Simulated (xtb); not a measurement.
# C2H6BrOSi− (SMILES CCO[SiH-]Br) at GFN0-xTB

What is the vertical singlet–triplet gap of C2H6BrOSi− at GFN0-xTB? 

The calculation is run with xtb 6.7.1.

3 further runs of the same task are left out: 1 that didn't finish, 2 set aside as unsound or not needed.

## Step 1: The molecule

C2H6BrOSi−: 11 atoms, total charge -1, spin state singlet. As SMILES, `CCO[SiH-]Br`. The coordinates come from a GFN2-xTB relaxation. This is one conformer, not always the lowest.

Bond lengths: C1–C2 1.527 Å, C2–O3 1.360 Å, O3–Si4 1.700 Å, Si4–Br5 2.436 Å, C1–H6 1.089 Å, C1–H7 1.088 Å, C1–H8 1.089 Å, C2–H9 1.109 Å, C2–H10 1.106 Å, Si4–H11 1.489 Å. Some angles: C1–C2–O3 110.8°, C2–O3–Si4 119.7°, O3–Si4–Br5 100.2°, C1–C2–H9 109.1°, C1–C2–H10 108.8°, O3–C2–H9 110.6°, O3–C2–H10 110.7°, C2–C1–H6 109.8°, C2–C1–H7 109.6°, C2–C1–H8 110.4°.

## Step 2: Energy and forces at GFN0-xTB

The input, in.coord:

```
$coord angs
    -1.0151200     0.5706700     1.2486200  C
    -0.4538500     0.2990200    -0.1450700  C
     0.3689000    -0.7842000    -0.1322200  O
     1.0338200    -1.3533300    -1.5897600  Si
     2.7763200     0.3113800    -1.9471300  Br
    -1.5827400    -0.2929300     1.5929100  H
    -0.1967400     0.7449500     1.9447100  H
    -1.6646000     1.4450200     1.2325200  H
    -1.2948100     0.1431100    -0.8517400  H
     0.0876700     1.1981100    -0.4933100  H
     1.9411500    -2.2817900    -0.8595300  H
$end
```

Run with:

```sh
$ xtb in.coord --json --gfn 0 --grad -c -1 --uhf 0 > xtb.out 2> xtb.err
```

The log of the run, cut to the lines that bear on the results:

```text
* xtb version 6.7.1
[...]
          :  # basis functions                  44          :
[...]
          :  # electrons                        32          :
[...]
 Zeroth order Hamiltonian       ...        0 min,  0.000 sec ( 11.465%)
[...]
         ::                     SUMMARY                     ::
         :::::::::::::::::::::::::::::::::::::::::::::::::::::
         :: total energy             -17.684548676432 Eh    ::
         :: gradient norm              0.068878011421 Eh/a0 ::
         :: HOMO-LUMO gap              1.952226273443 eV    ::
         ::.................................................::
         :: H0 energy                -16.570465543758 Eh    ::
         :: repulsion energy           0.132606183721 Eh    ::
         :: electrostat energy        -1.232094506115 Eh    ::
         :: -> Gsolv                   0.000000000000 Eh    ::
         ::    -> Gsasa                0.000000000000 Eh    ::
         ::    -> Gshift               0.000000000000 Eh    ::
         :: dispersion energy         -0.003462403334 Eh    ::
         :: short-range corr.         -0.011132406947 Eh    ::
         :: add. restraining           0.000000000000 Eh    ::
         :: total charge              -1.000000000000 e     ::
         :::::::::::::::::::::::::::::::::::::::::::::::::::::
[...]
        16        2.0000           -0.3391364              -9.2284 (HOMO)
        17                         -0.2673934              -7.2761 (LUMO)
[...]
     #   Z          covCN         q      C6AA      α(0)
     1   6 C        3.750    -0.387    32.358     8.210
     2   6 C        3.778     0.245    18.885     6.266
     3   8 O        1.621    -0.619    25.451     6.823
     4  14 Si       2.580     0.452   202.038    30.451
     5  35 Br       0.797    -0.487   194.068    22.475
     6   1 H        0.925     0.038     2.472     2.459
     7   1 H        0.925     0.052     2.298     2.371
     8   1 H        0.925    -0.001     3.084     2.746
     9   1 H        0.922    -0.087     5.121     3.539
    10   1 H        0.922    -0.039     3.844     3.066
    11   1 H        0.910    -0.166     8.538     4.571
[...]
     #   Z sym  total        # sym  WBO       # sym  WBO       # sym  WBO
 ---------------------------------------------------------------------------
     1   6 C    3.981 --     2 C    1.009     8 H    0.983     6 H    0.981
                             7 H    0.981
     2   6 C    3.959 --     1 C    1.009     3 O    1.002    10 H    0.962
                             9 H    0.962
     3   8 O    2.172 --     4 Si   1.058     2 C    1.002
     4  14 Si   2.977 --     3 O    1.058    11 H    0.939     5 Br   0.916
     5  35 Br   0.980 --     4 Si   0.916
     6   1 H    0.986 --     1 C    0.981
     7   1 H    0.986 --     1 C    0.981
     8   1 H    0.980 --     1 C    0.983
     9   1 H    0.998 --     2 C    0.962
    10   1 H    0.995 --     2 C    0.962
    11   1 H    0.986 --     4 Si   0.939
[...]
          | TOTAL ENERGY              -17.684548676432 Eh   |
          | GRADIENT NORM               0.068878011421 Eh/α |
          | HOMO-LUMO GAP               1.952226273443 eV   |
           -------------------------------------------------
[...]
```

Standard error:

```text
normal termination of xtb
```

Wall time 0.029 s (1 thread of Intel Xeon 6975P-C (Granite Rapids), shared host).

## Step 3: The triplet, same level

in.coord is that of step 2.

Run with:

```sh
$ xtb in.coord --chrg -1 -u 2 --json --grad --gfn0 > in.out
```

The log of the run, cut to the lines that bear on the results:

```text
* xtb version 6.7.1
[...]
          :  # basis functions                  44          :
[...]
          :  # electrons                        32          :
[...]
 Zeroth order Hamiltonian       ...        0 min,  0.000 sec ( 10.367%)
[...]
         ::                     SUMMARY                     ::
         :::::::::::::::::::::::::::::::::::::::::::::::::::::
         :: total energy             -17.612805681182 Eh    ::
         :: gradient norm              0.082403185258 Eh/a0 ::
         :: HOMO-LUMO gap              0.834640663576 eV    ::
         ::.................................................::
         :: H0 energy                -16.498722548507 Eh    ::
         :: repulsion energy           0.132606183721 Eh    ::
         :: electrostat energy        -1.232094506115 Eh    ::
         :: -> Gsolv                   0.000000000000 Eh    ::
         ::    -> Gsasa                0.000000000000 Eh    ::
         ::    -> Gshift               0.000000000000 Eh    ::
         :: dispersion energy         -0.003462403334 Eh    ::
         :: short-range corr.         -0.011132406947 Eh    ::
         :: add. restraining           0.000000000000 Eh    ::
         :: total charge              -1.000000000000 e     ::
         :::::::::::::::::::::::::::::::::::::::::::::::::::::
[...]
        17        1.0000           -0.2673934              -7.2761 (HOMO)
        18                         -0.2367210              -6.4415 (LUMO)
[...]
     #   Z          covCN         q      C6AA      α(0)
     1   6 C        3.750    -0.387    32.358     8.210
     2   6 C        3.778     0.245    18.885     6.266
     3   8 O        1.621    -0.619    25.451     6.823
     4  14 Si       2.580     0.452   202.038    30.451
     5  35 Br       0.797    -0.487   194.068    22.475
     6   1 H        0.925     0.038     2.472     2.459
     7   1 H        0.925     0.052     2.298     2.371
     8   1 H        0.925    -0.001     3.084     2.746
     9   1 H        0.922    -0.087     5.121     3.539
    10   1 H        0.922    -0.039     3.844     3.066
    11   1 H        0.910    -0.166     8.538     4.571
[...]
          | TOTAL ENERGY              -17.612805681182 Eh   |
          | GRADIENT NORM               0.082403185258 Eh/α |
          | HOMO-LUMO GAP               0.834640663576 eV   |
           -------------------------------------------------
[...]
```

Standard error:

```text
normal termination of xtb
```

It took 0.029 s on 1 thread of Intel Xeon 6975P-C (Granite Rapids), shared host.

## Step 4: Results

Level: GFN0-xTB.

| quantity | value |
| --- | --- |
| singlet: total energy | -17.68455 Eh |
| singlet: HOMO energy | -9.23 eV |
| singlet: LUMO energy | -7.28 eV |
| singlet: HOMO–LUMO gap | 1.95 eV |
| singlet: dispersion energy | -9.09 kJ/mol |
| singlet: largest force on an atom | 2.446 eV/Å |
| singlet: mean polarisability (D4 model) | 93.0 bohr³ |
| triplet: total energy | -17.61281 Eh |
| triplet: HOMO energy (partly filled) | -7.28 eV |
| triplet: LUMO energy | -6.44 eV |
| triplet: dispersion energy | -9.09 kJ/mol |
| triplet: largest force on an atom | 2.331 eV/Å |
| triplet: mean polarisability (D4 model) | 93.0 bohr³ |
| vertical energy of the triplet above the singlet | 1.952 eV |

**Reading.** The method runs without spin polarisation, so open shells lack the exchange term that lowers high spin: such gaps come out too high and can have the wrong sign. The largest force (singlet) is 2.45 eV/Å: the shape isn't a stationary point for this species at this level. At this shape the triplet lies 1.95 eV (188 kJ/mol) above the singlet.
